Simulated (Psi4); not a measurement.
# UCCSD(T)/def2-SVP (sweep point 4) run of CH4As (SMILES C[AsH])

Aim: the vertical electron affinity of CH4As at UCCSD(T)/def2-SVP (sweep point 4), from 2 runs. 

The results are computed with Psi4 1.11.

## (1) The molecule

CH4As: 6 atoms, total charge 0, spin state doublet. As SMILES, `C[AsH]`. Geometry: relaxed at PBE0-D4/def2-TZVP.

Bond lengths: C1–As2 1.967 Å, C1–H3 1.091 Å, C1–H4 1.090 Å, C1–H5 1.091 Å, As2–H6 1.530 Å. Angles: C1–As2–H6 94.2°, As2–C1–H3 110.3°, As2–C1–H4 109.1°, As2–C1–H5 110.4°, H3–C1–H4 109.2°, H3–C1–H5 108.6°, H4–C1–H5 109.2°.

## (2) A single-point energy at UCCSD(T)/def2-SVP (sweep point 4)

Contents of calc.in:

```
memory 1.6 GB

molecule geom {
  0 2
  C      0.022300    -0.363400    -0.429300
  As     0.319400     0.121300     1.453800
  H     -1.034100    -0.264500    -0.684500
  H      0.333200    -1.396000    -0.584800
  H      0.601600     0.288500    -1.085200
  H     -0.200200     1.550100     1.283800
  symmetry c1
}

set {
  basis           def2-SVP
  reference       uhf
  puream          true
  scf_type        pk
  num_frozen_docc 10
  maxiter         150
}

energy('ccsd(t)')
```

Started as:

```bash
psi4 -i calc.in -o calc.out -n 1
```

calc.out:

```text
Psi4 1.11 release

   => Loading Basis Set <=

    Name: DEF2-SVP
    Role: ORBITAL
    Keyword: BASIS

         ---------------------------------------------------------
                                   SCF
                              UHF Reference
                        1 Threads,   1525 MiB Core
         ---------------------------------------------------------

  ==> Geometry <==

    Molecular point group: c1
    Full point group: C1

    Geometry (in Angstrom), charge = 0, multiplicity = 2:

       Center              X                  Y                   Z               Mass
    ------------   -----------------  -----------------  -----------------  -----------------
         C           -0.240426258330    -0.417347519492    -1.558349671963    12.000000000000
         AS           0.056673741670     0.067352480508     0.324750328037    74.921594570000
         H           -1.296826258330    -0.318447519492    -1.813549671963     1.007825032230
         H            0.070473741670    -1.449947519492    -1.713849671963     1.007825032230
         H            0.338873741670     0.234552480508    -2.214249671963     1.007825032230
         H           -0.462926258330     1.496152480508     0.154750328037     1.007825032230

  Running in c1 symmetry.

  Rotational constants: A =      3.07099  B =      0.31042  C =      0.29769 [cm^-1]
  Rotational constants: A =  92065.88718  B =   9306.21245  C =   8924.47933 [MHz]
  Nuclear repulsion =   96.581979189143951

  Charge       = 0
  Multiplicity = 2
  Electrons    = 43
  Nalpha       = 22
  Nbeta        = 21

  ==> Algorithm <==

  SCF Algorithm Type is PK.
  DIIS enabled.
  MOM disabled.
  Fractional occupation disabled.
  Guess Type is SAD.
  Energy threshold   = 1.00e-08
  Density threshold  = 1.00e-08
  Integral threshold = 1.00e-12

  ==> Primary Basis <==

  Basis Set: DEF2-SVP
    Blend: DEF2-SVP
    Number of shells: 30
    Number of basis functions: 66
    Number of Cartesian functions: 70
    Spherical Harmonics?: true
    Max angular momentum: 2

  ==> Integral Setup <==

  Using in-core PK algorithm.
   Calculation information:
      Number of atoms:                   6
      Number of AO shells:              30
      Number of primitives:             62
      Number of atomic orbitals:        70
      Number of basis functions:        66

      Integral cutoff                 1.00e-12
      Number of threads:                 1

  Performing in-core PK
  Using 4890732 doubles for integral storage.
  We computed 106559 shell quartets total.
  Whereas there are 108345 unique shell quartets.

  ==> DiskJK: Disk-Based J/K Matrices <==

    J tasked:                  Yes
    K tasked:                  Yes
    wK tasked:                  No
    Memory [MiB]:             1144
    Schwarz Cutoff:          1E-12

  Minimum eigenvalue in the overlap matrix is 9.6828155776E-03.
  Reciprocal condition number of the overlap matrix is 1.9103569486E-03.
    Using symmetric orthogonalization.

  ==> Pre-Iterations <==

  SCF Guess: Superposition of Atomic Densities via on-the-fly atomic UHF (no occupation information).

   -------------------------
    Irrep   Nso     Nmo
   -------------------------
     A         66      66
   -------------------------
    Total      66      66
   -------------------------

  ==> Iterations <==

                        Total Energy        Delta E     RMS |[F,P]|

   @UHF iter SAD: -2269.83140493015026   -2.26983e+03   0.00000e+00
   @UHF iter   1: -2273.28283568459392   -3.45143e+00   2.86245e-02 DIIS/ADIIS
   @UHF iter   2: -2273.83023604427262   -5.47400e-01   1.88304e-02 DIIS/ADIIS
   @UHF iter   3: -2274.06697680797060   -2.36741e-01   1.65002e-03 DIIS/ADIIS
   @UHF iter   4: -2274.07027165537056   -3.29485e-03   2.06558e-04 DIIS/ADIIS
   @UHF iter   5: -2274.07051963896902   -2.47984e-04   7.30092e-05 DIIS
   @UHF iter   6: -2274.07055314702666   -3.35081e-05   3.02995e-05 DIIS
   @UHF iter   7: -2274.07055898286990   -5.83584e-06   1.29371e-05 DIIS
   @UHF iter   8: -2274.07056066207724   -1.67921e-06   6.76264e-06 DIIS
   @UHF iter   9: -2274.07056133166589   -6.69589e-07   3.09757e-06 DIIS
   @UHF iter  10: -2274.07056149583468   -1.64169e-07   8.04568e-07 DIIS
   @UHF iter  11: -2274.07056150455446   -8.71978e-09   1.86287e-07 DIIS
   @UHF iter  12: -2274.07056150492463   -3.70164e-10   7.87981e-08 DIIS
   @UHF iter  13: -2274.07056150500557   -8.09450e-11   4.46485e-08 DIIS
   @UHF iter  14: -2274.07056150504377   -3.81988e-11   2.15269e-08 DIIS
   @UHF iter  15: -2274.07056150505377   -1.00044e-11   7.31637e-09 DIIS
  Energy and wave function converged.

  ==> Post-Iterations <==

   @Spin Contamination Metric:   1.362152785E-02
   @S^2 Expected:                7.500000000E-01
   @S^2 Observed:                7.636215279E-01
   @S   Expected:                5.000000000E-01
   @S   Observed:                5.000000000E-01

    Orbital Energies [Eh]
    ---------------------

    Alpha Occupied:

       1A   -432.528008     2A    -56.274644     3A    -50.136753
       4A    -50.133400     5A    -50.132733     6A    -11.237510
       7A     -8.013457     8A     -5.876487     9A     -5.868065
      10A     -5.864502    11A     -2.102726    12A     -2.101536
      13A     -2.098121    14A     -2.097909    15A     -2.094755
      16A     -0.961001    17A     -0.770753    18A     -0.577341
      19A     -0.576422    20A     -0.463423    21A     -0.389462
      22A     -0.334682

    Alpha Virtual:

[... 24 lines left out ...]
    Final Occupation by Irrep:
[... 6 lines left out ...]
  @UHF Final Energy: -2274.07056150505377
[... 3 lines left out ...]
    Nuclear Repulsion Energy =             96.5819791891439507
    One-Electron Energy =               -3360.5317665885590941
    Two-Electron Energy =                 989.8792258943614115
    Total Energy =                      -2274.0705615050537745
[... 23 lines left out ...]
 Dipole X            :          1.6416959           -1.7437053           -0.1020094
 Dipole Y            :          0.6141564           -0.6030935            0.0110629
 Dipole Z            :          7.5723733           -7.9750900           -0.4027167
[... 20 lines left out ...]
 OEINTS: Overlap, kinetic, potential, dipole, and quadrupole integrals
[... 85 lines left out ...]
	Frozen core energy     =  -2210.98331778048987
[... 7 lines left out ...]
	Size of irrep 0 of <Ab|Cd> integrals:      3.920 (MW) /     31.363 (MB)
	Total:                                     3.920 (MW) /     31.363 (MB)

	Size of irrep 0 of <IA|BC> integrals:      1.022 (MW) /      8.178 (MB)
	Total:                                     1.022 (MW) /      8.178 (MB)

	Size of irrep 0 of <ia|bc> integrals:      1.002 (MW) /      8.019 (MB)
	Total:                                     1.002 (MW) /      8.019 (MB)

	Size of irrep 0 of <Ia|Bc> integrals:      1.069 (MW) /      8.554 (MB)
	Total:                                     1.069 (MW) /      8.554 (MB)

	Size of irrep 0 of <iA|bC> integrals:      0.958 (MW) /      7.667 (MB)
	Total:                                     0.958 (MW) /      7.667 (MB)

	Size of irrep 0 of tIjAb amplitudes:       0.261 (MW) /      2.091 (MB)
	Total:                                     0.261 (MW) /      2.091 (MB)

	Nuclear Rep. energy          =     96.58197918914395
	SCF energy                   =  -2274.07056150505377
	One-electron energy          =   -290.65965488035090
	Two-electron (AA) energy     =     31.53627284064266
	Two-electron (BB) energy     =     27.62496244603062
	Two-electron (AB) energy     =     71.82919667997592
	Two-electron energy          =    130.99043196664923
	Reference energy             =  -2274.07056150504741

	total time  =          4 seconds =       0.07 minutes
            **************************
            *                        *
            *        CCENERGY        *
            *                        *
            **************************

    Nuclear Rep. energy (wfn)     =   96.581979189143951
    SCF energy          (wfn)     = -2274.070561505053774
    Reference energy    (file100) = -2274.070561505047408

    Input parameters:
    -----------------
    Wave function   =     CCSD_T
    Reference wfn   =     UHF
    Brueckner       =     No
    Memory (Mbytes) =     1600.0
    Maxiter         =    150
    R_Convergence   =     1.0e-07
    E_Convergence   =     1.0e-06
    Restart         =     Yes
    DIIS            =     Yes
    AO Basis        =     NONE
    ABCD            =     NEW
    Cache Level     =     2
    Cache Type      =     LRU
    Print Level     =     1
    Num. of threads =     1
    # Amps to Print =     10
    Print MP2 Amps? =     No
    Analyze T2 Amps =     No
    Print Pair Ener =     No
    Local CC        =     No
    SCS-MP2         =     False
    SCSN-MP2        =     False
    SCS-CCSD        =     False

MP2 correlation energy -0.3651694115514545
                Solving CC Amplitude Equations
                ------------------------------
  Iter             Energy              RMS        T1Diag      D1Diag    New D1Diag    D2Diag
  ----     ---------------------    ---------   ----------  ----------  ----------   --------
     0        -0.365169411551455    0.000e+00    0.000000    0.000000    0.000000    0.000000
     1        -0.377326508560334    6.990e-02    0.009156    0.000000    0.000000    0.000000
     2        -0.389544979674453    2.317e-02    0.010676    0.000000    0.000000    0.000000
[... 11 lines of this table left out ...]
    14        -0.390821438915205    8.942e-08    0.012731    0.000000    0.000000    0.000000

    Iterations converged.

    Largest TIA Amplitudes:
             10  17         0.0121668103
              9  21         0.0103338625
             10  19         0.0101398973
             10   5         0.0088780168
              9   0        -0.0087339826
              9  20         0.0078003988
              6   5         0.0068188941
             11   9         0.0066526283
             11   7         0.0065577104
              8  18        -0.0063197753

    Largest Tia Amplitudes:
              8   0        -0.0164031249
              6   2         0.0150583796
              9   1        -0.0139236682
             10   2         0.0122281258
             10   8         0.0114832151
              6   3         0.0114821338
             10   3         0.0114216921
              9  22         0.0087708655
             10  14         0.0076041358
              9   3        -0.0065011643

    Largest TIJAB Amplitudes:
     11  10   9   1        -0.0150597076
     11  10   7   2         0.0146516737
     10   9   8   0        -0.0144287369
     11  10   9   8        -0.0143320586
     11   9   9   6         0.0135160144
     10   9   8   2         0.0134761534
     11  10   7   0        -0.0129450938
     11   9   7   2         0.0112838943
     11  10  13  11        -0.0111579556
     11  10  11   1         0.0111031332

    Largest Tijab Amplitudes:
     10   9   8   1        -0.0116193156
     10   6  11   0        -0.0108936879
     10   9   8   3        -0.0106799890
     10   9   7   1         0.0106626455
      9   8   3   0        -0.0083934226
      4   2  39  38        -0.0083731082
     10   9   7   3         0.0083599402
      8   7  15   5         0.0083037948
      8   7   9   4        -0.0081858448
      9   8   9   3         0.0078777209

    Largest TIjAb Amplitudes:
     10  10   0   1        -0.0391731410
     10  10   2   3         0.0317699815
     11   6   1   0        -0.0314764418
      8   8  18  19         0.0309809892
      8   8   3   5        -0.0296109470
      7   7   4   4        -0.0273138051
      9   9   0   1        -0.0271697599
     10  10   1   2        -0.0254684723
      9   9   6   7        -0.0252497900
      8   8  18   5        -0.0247426285

    SCF energy       (wfn)                    = -2274.070561505053774
    Reference energy (file100)                = -2274.070561505047408

    Opposite-spin MP2 correlation energy      =   -0.268696980334416
    Same-spin MP2 correlation energy          =   -0.096472431217039
    Singles MP2 correlation energy            =   -0.000000000000000
    MP2 correlation energy                    =   -0.365169411551455
      * MP2 total energy                      = -2274.435730916598914

    Opposite-spin CCSD correlation energy     =   -0.301083291490212
    Same-spin CCSD correlation energy         =   -0.089738147424993
    Singles CCSD correlation energy           =   -0.000000000000000
    CCSD correlation energy                   =   -0.390821438915205
      * CCSD total energy                     = -2274.461382943962690

            **************************
            *                        *
            *        CCTRIPLES       *
            *                        *
            **************************

    Wave function   =    CCSD_T
    Reference wfn   =      UHF

    Nuclear Rep. energy (wfn)                =   96.581979189143951
    SCF energy          (wfn)                = -2274.070561505053774
    Reference energy    (file100)            = -2274.070561505047408
    CCSD energy         (file100)            =   -0.390821438915205
    Total CCSD energy   (file100)            = -2274.461382943962690

    Number of ijk index combinations:
    Spin Case AAA:                                 220
    Spin Case BBB:                                 165
    Spin Case AAB:                                 726
    Spin Case ABB:                                 660
    AAA (T) energy                             =   -0.000349215472215
    BBB (T) energy                             =   -0.000257595145636
    AAB (T) energy                             =   -0.005246144900982
    ABB (T) energy                             =   -0.004569939833432
    (T) energy                                   =   -0.010422895352265
      * CCSD(T) total energy                     = -2274.471805839315039

    Psi4 run time: 0:01:19.87
```

It took 83 s on 1 thread of Intel Xeon at 2.50GHz (Skylake/Cascade Lake), shared host; peak memory 0.32 GiB.

[end of part 1 of 2]
